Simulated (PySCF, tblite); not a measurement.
**C₅H₇BNO₂ radical: geometry, infrared bands and EPR parameters**

What infrared bands and EPR parameters should C₅H₇BNO₂ radical (`[CH2]C/C(=C\C#N)B(O)O`) show?

Programs: tblite 0.8.0 and PySCF 2.14.0, with density-fitted response routines of our own. Each step states its level of theory. These are calculated values for one molecule in the gas phase, unless marked as measured. Atoms are numbered from 0 throughout.

**1. Starting geometry**

16 atoms, charge 0, multiplicity 2; geometry from: force field or distance geometry start.

Bonds of the start (Å): C0–C1 1.49, C1–C2 1.48, C2–C3 1.32, C3–C4 1.45, C4–N5 1.16, C2–B6 1.59, B6–O7 1.46, B6–O8 1.45, C0–H9 1.09, C0–H10 1.10, C1–H11 1.11, C1–H12 1.15, C3–H13 1.06, O7–H14 0.98, O8–H15 1.02.

**2. Geometry optimisation with GFN2-xTB**

Job settings and geometry (Å):

```
{"job": {"kind": "relax", "xc": "GFN2-xTB", "basis": "xTB"}, "charge": 0, "multiplicity": 2}
C      0.721400     1.873700    -0.230700
C      0.619400     0.644600     0.597300
C     -0.083900    -0.499000    -0.030400
C      0.548900    -1.640600    -0.243200
C      1.926700    -1.756300     0.186800
N      3.040400    -1.833600     0.503600
B     -1.596100    -0.375500    -0.489000
O     -2.576100    -0.484200     0.593300
O     -1.914500     0.555900    -1.557700
H      1.688900     2.372500    -0.246600
H      0.191700     1.818100    -1.191200
H      1.616000     0.284500     0.928300
H      0.018800     0.944200     1.525000
H      0.113800    -2.504700    -0.687300
H     -2.148400    -0.813100     1.415900
H     -2.174600     1.422500    -1.085500
```

On the command line:

```console
$ OMP_NUM_THREADS=1 python probes_run.py task.json out
```

The driver reads the jobs from task.json and runs them one after another.

Log:

```text
step      E/eV     max force
  0    -719.40028    3.891
  1    -719.89980    2.941
  2    -719.71822    8.755
  3    -720.14839    1.362
  4    -720.20170    0.829
  5    -720.28761    1.036
  6    -720.33149    0.722
  7    -720.39941    0.839
  8    -720.48021    1.264
  9    -720.56336    1.234
 10    -720.63005    0.525
 11    -720.64748    1.122
 12    -720.68220    0.745
 13    -720.70719    0.395
 14    -720.72778    0.356
 15    -720.73831    0.310
 16    -720.75326    0.338
 17    -720.76419    0.247
 18    -720.77293    0.269
 19    -720.77998    0.386
 20    -720.78846    0.309
 21    -720.80114    0.298
 22    -720.81652    0.246
 23    -720.82546    0.276
 24    -720.83253    0.218
 25    -720.83731    0.214
 26    -720.84249    0.213
 27    -720.84738    0.261
 28    -720.85171    0.294
 29    -720.85576    0.223
 30    -720.86024    0.170
 31    -720.86472    0.173
 32    -720.86830    0.194
 33    -720.87072    0.152
 34    -720.87272    0.143
 35    -720.87495    0.130
 36    -720.87703    0.107
 37    -720.87814    0.103
 38    -720.87855    0.058
 39    -720.87892    0.046
 40    -720.87925    0.044
 41    -720.87951    0.037
 42    -720.87970    0.039
 43    -720.87990    0.038
 44    -720.88013    0.043
 45    -720.88036    0.046
 46    -720.88055    0.043
 47    -720.88071    0.031
 48    -720.88086    0.048
 49    -720.88098    0.033
 50    -720.88107    0.026
 51    -720.88115    0.024
 52    -720.88125    0.027
 53    -720.88136    0.028
 54    -720.88145    0.037
 55    -720.88154    0.045
 56    -720.88165    0.045
 57    -720.88182    0.060
 58    -720.88203    0.057
 59    -720.88220    0.028
 60    -720.88231    0.028
 61    -720.88241    0.036
 62    -720.88255    0.056
 63    -720.88273    0.059
 64    -720.88288    0.038
 65    -720.88298    0.026
 66    -720.88310    0.035
 67    -720.88331    0.065
 68    -720.88369    0.093
 69    -720.88425    0.096
 70    -720.88493    0.065
 71    -720.88567    0.081
 72    -720.88638    0.095
 73    -720.88336    0.403
 74    -720.88747    0.081
 75    -720.88812    0.072
 76    -720.88491    0.556
 77    -720.89004    0.060
 78    -720.89102    0.067
 79    -720.88054    0.832
 80    -720.89279    0.080
 81    -720.89411    0.086
 82    -720.88813    0.803
 83    -720.89724    0.091
 84    -720.89910    0.127
 85    -720.89310    0.835
 86    -720.90297    0.149
 87    -720.90487    0.176
 88    -720.90557    0.648
 89    -720.91046    0.197
 90    -720.91253    0.205
 91    -720.91702    0.553
 92    -720.92331    0.193
 93    -720.92745    0.178
 94    -720.93437    0.749
 95    -720.94370    0.404
 96    -720.95053    0.182
 97    -720.95260    0.647
 98    -720.95972    0.201
 99    -720.96453    0.184
100    -720.97623    0.197
101    -720.98200    0.305
102    -720.99047    0.226
103    -720.99960    0.679
104    -721.02512    1.120
105    -721.06355    1.997
106    -720.75306    3.555
107    -721.05193    3.908
108    -720.77466    3.239
109    -721.20369    2.011
110    -721.17096    4.064
111    -721.33586    2.560
112    -721.42922    1.845
113    -721.57591    2.880
114    -721.65666    1.025
115    -721.69114    0.548
116    -721.72536    0.536
117    -721.74182    0.619
118    -721.75802    0.605
119    -721.77836    0.633
120    -721.79749    0.616
121    -721.81293    0.329
122    -721.82533    0.334
123    -721.83307    0.352
124    -721.84146    0.255
125    -721.84931    0.183
126    -721.85662    0.246
127    -721.86569    0.331
128    -721.87595    0.280
129    -721.88495    0.249
130    -721.89233    0.247
131    -721.90142    0.330
132    -721.90942    0.251
133    -721.91500    0.195
134    -721.91829    0.177
135    -721.92043    0.174
136    -721.92217    0.128
137    -721.92357    0.072
138    -721.92443    0.052
139    -721.92495    0.051
140    -721.92538    0.057
141    -721.92578    0.067
142    -721.92629    0.067
143    -721.92692    0.061
144    -721.92775    0.061
145    -721.92889    0.080
146    -721.93039    0.100
147    -721.93219    0.122
148    -721.93429    0.147
149    -721.93686    0.145
150    -721.93984    0.124
151    -721.94228    0.088
152    -721.94374    0.073
153    -721.94466    0.070
154    -721.94558    0.116
155    -721.94645    0.210
156    -721.94781    0.083
157    -721.94944    0.111
158    -721.95059    0.098
159    -721.95179    0.069
160    -721.95301    0.065
161    -721.95408    0.073
162    -721.95487    0.070
163    -721.95570    0.082
164    -721.95665    0.069
165    -721.95786    0.073
166    -721.95891    0.119
167    -721.96002    0.129
168    -721.96117    0.145
169    -721.96234    0.107
170    -721.96339    0.066
171    -721.96408    0.072
172    -721.96455    0.115
173    -721.96487    0.075
174    -721.96517    0.045
175    -721.96540    0.049
176    -721.96561    0.040
177    -721.96574    0.039
178    -721.96584    0.023
179    -721.96593    0.021
180    -721.96602    0.026
181    -721.96613    0.033
182    -721.96628    0.040
183    -721.96646    0.052
184    -721.96668    0.039
185    -721.96694    0.038
186    -721.96722    0.042
187    -721.96755    0.040
188    -721.96791    0.049
189    -721.96830    0.052
190    -721.96870    0.047
191    -721.96912    0.053
192    -721.96961    0.071
193    -721.97015    0.072
194    -721.97076    0.089
195    -721.97137    0.083
196    -721.97200    0.074
197    -721.97251    0.074
198    -721.97286    0.039
199    -721.97304    0.054
200    -721.97314    0.032
201    -721.97322    0.033
202    -721.97329    0.024
203    -721.97334    0.028
204    -721.97339    0.018
205    -721.97344    0.016
206    -721.97349    0.024
207    -721.97354    0.021
208    -721.97356    0.013
209    -721.97358    0.009
```

Along the way: (not every step is listed) (the energy doesn't fall at every step)

| step | energy from step 0 (eV) | largest force (eV/Å) |
| --- | --- | --- |
| 0 | 0.0000 | 3.8911 |
| 1 | -0.4995 | 2.9413 |
| 2 | -0.3179 | 8.7547 |
| 3 | -0.7481 | 1.3617 |
| 4 | -0.8014 | 0.8295 |
| 5 | -0.8873 | 1.0365 |
| 6 | -0.9312 | 0.7221 |
| 7 | -0.9991 | 0.8385 |
| 8 | -1.0799 | 1.2635 |
| 27 | -1.4471 | 0.2612 |
| 46 | -1.4803 | 0.0429 |
| 65 | -1.4827 | 0.0263 |
| 84 | -1.4988 | 0.1270 |
| 103 | -1.5993 | 0.6787 |
| 122 | -2.4251 | 0.3343 |
| 141 | -2.5255 | 0.0669 |
| 160 | -2.5527 | 0.0653 |
| 179 | -2.5657 | 0.0214 |
| 198 | -2.5726 | 0.0386 |
| 204 | -2.5731 | 0.0176 |
| 205 | -2.5732 | 0.0161 |
| 206 | -2.5732 | 0.0240 |
| 207 | -2.5733 | 0.0208 |
| 208 | -2.5733 | 0.0134 |
| 209 | -2.5733 | 0.0091 |

Distances of close pairs at the start and the end, largest changes first:

| bond | before (Å) | after (Å) | change (Å) |
| --- | --- | --- | --- |
| C0–C2 | 2.514 | 1.543 | -0.971 |
| C2–C3 | 1.322 | 1.452 | +0.129 |
| B6–O7 | 1.464 | 1.358 | -0.106 |
| B6–O8 | 1.453 | 1.347 | -0.106 |
| C3–C4 | 1.448 | 1.369 | -0.079 |
| C1–H12 | 1.145 | 1.079 | -0.066 |
| O8–H15 | 1.021 | 0.958 | -0.063 |
| C1–C2 | 1.482 | 1.540 | +0.058 |

The end geometry stands in the next job.

**3. Harmonic vibrations with GFN2-xTB**

Job settings and geometry (Å):

```
{"job": {"kind": "ir", "xc": "GFN2-xTB", "basis": "xTB"}, "charge": 0, "multiplicity": 2}
C      0.918294     1.118439    -0.521668
C      0.689793     0.959234     0.923283
C      0.026123    -0.043760    -0.038710
C      0.614869    -1.369215    -0.099522
C      1.932237    -1.616916     0.176943
N      3.047626    -1.823975     0.420167
B     -1.544709     0.092899    -0.252399
O     -2.419501    -0.935017    -0.104380
O     -2.034990     1.305857    -0.574391
H      1.882811     0.849531    -0.925481
H      0.402624     1.908603    -1.044019
H      1.494048     0.578314     1.535487
H      0.024352     1.648020     1.420234
H      0.012404    -2.211183    -0.409703
H     -2.065989    -1.784239     0.154824
H     -2.987592     1.332351    -0.672077
```

Log:

```text
mode    cm-1     km/mol
  1      34.7      3.03
  2      57.6      6.67
  3     114.9      6.19
  4     179.9      3.03
  5     194.1      1.02
  6     281.9      0.78
  7     316.5      3.84
  8     380.1      0.63
  9     393.6     21.50
 10     395.9      3.79
 11     536.1     23.21
 12     543.2     59.27
 13     564.3     20.38
 14     616.5     37.36
 15     639.1    270.85
 16     692.9     16.97
 17     806.1      1.09
 18     820.4      1.05
 19     887.1     23.47
 20     937.9      0.81
 21     943.5    160.29
 22     954.8    118.26
 23    1039.8     41.54
 24    1055.6      3.32
 25    1060.4      3.24
 26    1092.3     15.08
 27    1151.4      8.84
 28    1153.4     65.82
 29    1239.4    355.10
 30    1296.0    328.76
 31    1319.2     66.13
 32    1383.9     51.38
 33    1408.6      0.34
 34    1460.4      2.39
 35    2238.7    119.22
 36    3057.4     20.77
 37    3082.2      9.85
 38    3086.8     11.03
 39    3099.3      6.12
 40    3118.0     18.08
 41    3616.3     24.54
 42    3641.9     18.63
```

Which atoms move in the most intense modes:

```csv
cm⁻¹,km/mol,atoms
639,270.9,"H15 54 %, B6 25 %, O8 11 %"
944,160.3,"H14 73 %, O7 10 %"
955,118.3,"H15 57 %, O8 24 %, O7 13 %"
1153,65.8,"H13 43 %, C2 14 %"
1239,355.1,"B6 48 %, O7 13 %"
1296,328.8,"B6 65 %, O8 16 %"
1319,66.1,"C2 30 %, C1 13 %, C0 12 %, B6 10 %"
2239,119.2,"C4 61 %, N5 37 %"
```

The optimised geometry no longer has the bonds of the starting formula, so what follows describes that rearranged structure.

**4. g tensor and hyperfine couplings: B3LYP/pcH-1**

The job, as its differences from that of step 3:

```diff
@@ -1,2 +1,2 @@
-{"job": {"kind": "ir", "xc": "GFN2-xTB", "basis": "xTB"}, "charge": 0, "multiplicity": 2}
+{"job": {"kind": "epr", "basis": "pcH-1"}, "charge": 0, "multiplicity": 2}
 C      0.918294     1.118439    -0.521668
```

Level: UKS B3LYP, pcH-1 on B C H N O, non-relativistic, mean-field spin-orbit, GIAO.

Log:

```text
UKS, coarse grid
  cycle   1  E = -424.66838972  |g| = 7.23e-01
  cycle   2  E = -424.31234314  |g| = 1.21e+00
  cycle   3  E = -424.83368014  |g| = 2.49e-01
  cycle   4  E = -424.85845516  |g| = 8.85e-02
  cycle   5  E = -424.86168225  |g| = 2.20e-02
  cycle   6  E = -424.86192512  |g| = 6.68e-03
  cycle   7  E = -424.86196258  |g| = 3.70e-03
  cycle   8  E = -424.86197752  |g| = 1.50e-03
  cycle   9  E = -424.86198119  |g| = 6.24e-04
UKS, final grid
  cycle   1  E = -424.86196326  |g| = 7.57e-04
  cycle   2  E = -424.86196298  |g| = 1.28e-03
  cycle   3  E = -424.86196360  |g| = 3.07e-04
  cycle   4  E = -424.86196365  |g| = 1.33e-04
  cycle   5  E = -424.86196368  |g| = 1.06e-04
  cycle   6  E = -424.86196369  |g| = 1.37e-05
E = -424.86196369 Eh   <S^2> = 0.7623 (exact 0.7500)
g shifts (ppm)      1          2          3
  rmc          -176       -176       -176
  gc              7         39         23
  oz_so         153       1120       1222
  total         -16        983       1069
hyperfine (MHz)  atom isotope    a_iso     a_fc   dipolar eigenvalues
    0   13C      33.83      33.83     -9.28     -9.23     18.52
    1   13C      24.05      24.05     -7.07     -6.95     14.02
    2   13C     -26.08     -26.08     -4.10     -1.15      5.25
    3   13C      62.96      62.96    -61.47    -60.57    122.04
    4   13C     -53.84     -53.84    -17.47     -1.95     19.42
    5   14N       8.40       8.40    -16.85    -12.98     29.83
    6   11B       0.09       0.09     -0.82     -0.43      1.25
    7   17O       0.20       0.20     -0.50     -0.12      0.62
    8   17O       0.36       0.36     -0.35     -0.04      0.39
    9    1H      -5.99      -5.99     -5.66      0.06      5.60
   10    1H      10.61      10.61     -4.92     -1.30      6.22
   11    1H      -3.87      -3.87     -4.87      0.34      4.53
   12    1H      11.01      11.01     -3.96     -1.22      5.18
   13    1H     -51.42     -51.42    -28.79     -0.72     29.52
   14    1H      -0.07      -0.07     -2.61     -2.13      4.73
   15    1H      -0.37      -0.37     -0.73     -0.71      1.44
```

It took 81 s on 1 thread of Arm Neoverse V2, shared host; peak memory 0.97 GiB.

Principal g values 2.00230, 2.00330, 2.00339; g(iso) = 2.00300, against 2.00232 for a free electron.

Hyperfine couplings, nucleus by nucleus at this fixed geometry (no averaging over rotations):

```
nuclei  isotope  a(iso) (MHz)  a(iso) (G, at g = 2.0023)  largest dipolar term (MHz)
    C3      13C          63.0                       22.5                       122.0
    C4      13C         -53.8                      -19.2                        19.4
   H13       1H         -51.4                      -18.3                        29.5
    C0      13C          33.8                       12.1                        18.5
    C2      13C         -26.1                       -9.3                         5.2
    C1      13C          24.1                        8.6                        14.0
   H12       1H          11.0                        3.9                         5.2
   H10       1H          10.6                        3.8                         6.2
    N5      14N           8.4                        3.0                        29.8
    H9       1H          -6.0                       -2.1                        -5.7
   H11       1H          -3.9                       -1.4                        -4.9
   H15       1H          -0.4                       -0.1                         1.4
    O8      17O           0.4                        0.1                         0.4
    O7      17O           0.2                        0.1                         0.6
```

Mulliken spin populations:

C0 0.09; C1 0.06; C2 -0.06; C3 0.78; C4 -0.19; N5 0.35; B6 0.00; O7 0.00; O8 0.00; H9 0.00; H10 0.00; H11 0.00; H12 0.00; H13 -0.03; H14 0.00; H15 0.00

Orbitals, density, ELF and potential are computed afterwards from the orbital file.

ELF in a plane through or near 8 of the atoms.

Ten even steps from ' ' (0.00) to '@' (0.99):
```
                                                        
                                                        
                                                        
                                                        
                      ......                            
                    ..==++==::..    ..::..              
                    ::**%%##--..  ..**##==              
                    ..**####::    ==%%@@##==::          
        ..::..        ::++**==..  ==##++%%%%##++        
      --**##**====..  ..==::::%%++::%%##%%@@%%##        
    ::##@@@@##%%##++::==##----@@==%%::==--****::        
    ==%%@@##**%%::==%%::**%%++**----**--..              
    --##@@%%==%%::==%%::::++....--%%####**::            
    ..==####**##**++==##@@@@::  ++##**%%%%++..          
      ..--========..::%%@@@@::..##%%######--            
            ....      ##@@@@    ****--....              
                      ::++--    ..::                    
                                                        
                                                        
                                                        
```
The map spans 12.1 Å across and 9.8 Å up, centred on the molecule. Atoms in the plane (x, y in Å): C2 (0.0, 0.0), C3 (-1.0, -1.1), C4 (-2.3, -1.0), N5 (-3.5, -0.9), B6 (1.5, -0.4), O7 (2.0, -1.6), O8 (2.4, 0.7), H15 (3.3, 0.4).

log10 of the density (e/Å³) in the same plane.

Values, 10 rows by 14 columns:
```
-4.0 -4.0 -4.0 -4.0 -4.0 -4.0 -4.0 -4.0 -4.0 -4.0 -4.0 -4.0 -4.0 -4.0
-4.0 -4.0 -4.0 -4.0 -4.0 -3.7 -3.3 -3.3 -3.9 -4.0 -4.0 -4.0 -4.0 -4.0
-4.0 -4.0 -4.0 -4.0 -3.0 -2.1 -1.6 -1.7 -2.4 -3.0 -3.3 -4.0 -4.0 -4.0
-4.0 -4.0 -4.0 -3.5 -2.1 -0.9 -0.1 -0.5 -1.5 -1.0 -1.1 -2.4 -3.9 -4.0
-4.0 -3.4 -2.2 -1.8 -1.7 -1.0  0.0 -0.2 -0.8  0.5  0.4 -1.1 -2.9 -4.0
-4.0 -2.1 -0.7  0.0 -0.2 -0.5  0.1  0.6  0.1  0.1 -0.5 -1.4 -3.1 -4.0
-4.0 -1.9 -0.4  0.6  0.7  0.3  0.5 -0.7 -0.4  0.6 -0.4 -2.2 -4.0 -4.0
-4.0 -2.9 -1.7 -1.2 -1.1 -0.9 -0.2 -1.1 -0.5  0.0 -0.7 -2.5 -4.0 -4.0
-4.0 -4.0 -3.6 -2.9 -2.7 -2.4 -1.9 -2.3 -2.0 -1.9 -2.4 -4.0 -4.0 -4.0
-4.0 -4.0 -4.0 -4.0 -4.0 -4.0 -3.7 -3.9 -4.0 -4.0 -4.0 -4.0 -4.0 -4.0
```
The map spans 12.1 Å across and 9.8 Å up, centred on the molecule. Atoms in the plane (x, y in Å): C2 (0.0, 0.0), C3 (-1.0, -1.1), C4 (-2.3, -1.0), N5 (-3.5, -0.9), B6 (1.5, -0.4), O7 (2.0, -1.6), O8 (2.4, 0.7), H15 (3.3, 0.4).

On the surface of density 0.002 e/bohr³ the electrostatic potential runs from -1.79 V near N5 to 2.72 V near H14.

The spin density lies nearest to C3 43 %; N5 25 %; C4 9 % (beta excess); H13 7 %.

**5. What came out**

| quantity | value |
| --- | --- |
| strongest single infrared mode (GFN2-xTB) | 1239 cm⁻¹, 355 km/mol |
| zero-point energy (GFN2-xTB) | 72.8 kcal/mol |
| g(iso) (B3LYP) | 2.00300 |
| ⟨S²⟩ | 0.762 (exact 0.75) |
| largest a(iso) | 13C on C3, 63.0 MHz |
| potential on the surface of density 0.002 e/bohr³, 1st and 99th percentile | -1.79 V and 2.72 V |

Relaxing lowered the energy by 2.573 eV in 209 steps; the close pair that moved most is C0–C2, from 2.514 to 1.543 Å. The frame itself reshapes: C0···C2 goes from 2.51 to 1.54 Å. All 42 modes are real, so the xTB geometry is a minimum. The strongest single mode, at 1239 cm⁻¹, is spread over many atoms; the largest shares are those of B6, O7. GFN2-xTB is a fitted tight-binding method: band positions and strengths are rough. Its intensities can rank the bands wrongly. The structure rearranged or came apart on optimisation; the results belong to the end geometry, not to the formula as drawn. The largest share of the spin, 0.78 e, sits on C3. The isotropic g lies 0.7 ppt above the free-electron value. These values are for one conformer; the search (at its own cheap level) found 1 more, at 0.27 kcal/mol, and measured spectra average over such forms.
